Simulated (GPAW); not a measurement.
Runs of GPAW 26.7.0 on GeW. The structure is cubic, space group Fm-3m (No. 225). Conventional cell: a = 5.155 Å, b = 5.155 Å, c = 5.155 Å, α = 90.00°, β = 90.00°, γ = 90.00°. Around Ge (site symmetry m-3m) lie 6 W at 2.58 Å. W (site symmetry m-3m) is surrounded by 6 Ge at 2.58 Å. The cell was built by a generator and needn't be a form met in nature.

```csv
level,potentials or basis,gap on the mesh (eV),pressure (GPa),relaxed volume (Å³/atom)
r2SCAN,"GPAW PAW data sets (gpaw-data 1.2.1), pw",none,0.0,16.85
PBEsol,"PAW data sets generated in the run's folder for this functional, pw",none,0.1,16.60
PW91,"PAW data sets generated in the run's folder for this functional, pw",none,0.0,17.18
RPBE,"the program's PAW data sets (release 1.2.1) made for this functional, pw",none,0.0,(b)
LDA,"the program's PAW data sets (release 1.2.1) made for this functional, pw",none,0.0,(a)
```

Alike in all rows: task relaxation of cell and atoms; no spin polarisation; cell relaxed; k mesh 8 × 8 × 8; cutoff (eV) 600; smearing fermi-dirac 0.05 eV.

**Question.** Fill in the values left out.

**Answer.** (a) 16.24; (b) 17.46.

Caveats: the real-space grid changes only in steps as the cell moves; the PAW data sets were made with another functional, which shifts forces and pressure a little (some runs).

A k mesh can miss the band edges, and the runs leave out spin-orbit coupling on Ge, W.

A gap of «none» marks a metal or a gap under the smearing width.

Runs at the PBE level aren't shown here.

Wall time of the runs with 2 atoms in the input: RPBE cell relaxation, 32 s; PW91 cell relaxation, 33 s; PBEsol cell relaxation, 35 s; LDA cell relaxation, 40 s; r2SCAN cell relaxation, 2.5 min. They ran on one thread of Arm Neoverse V2. The times give a sense of scale, and aren't a controlled comparison. The hosts were shared, so the times are rough.
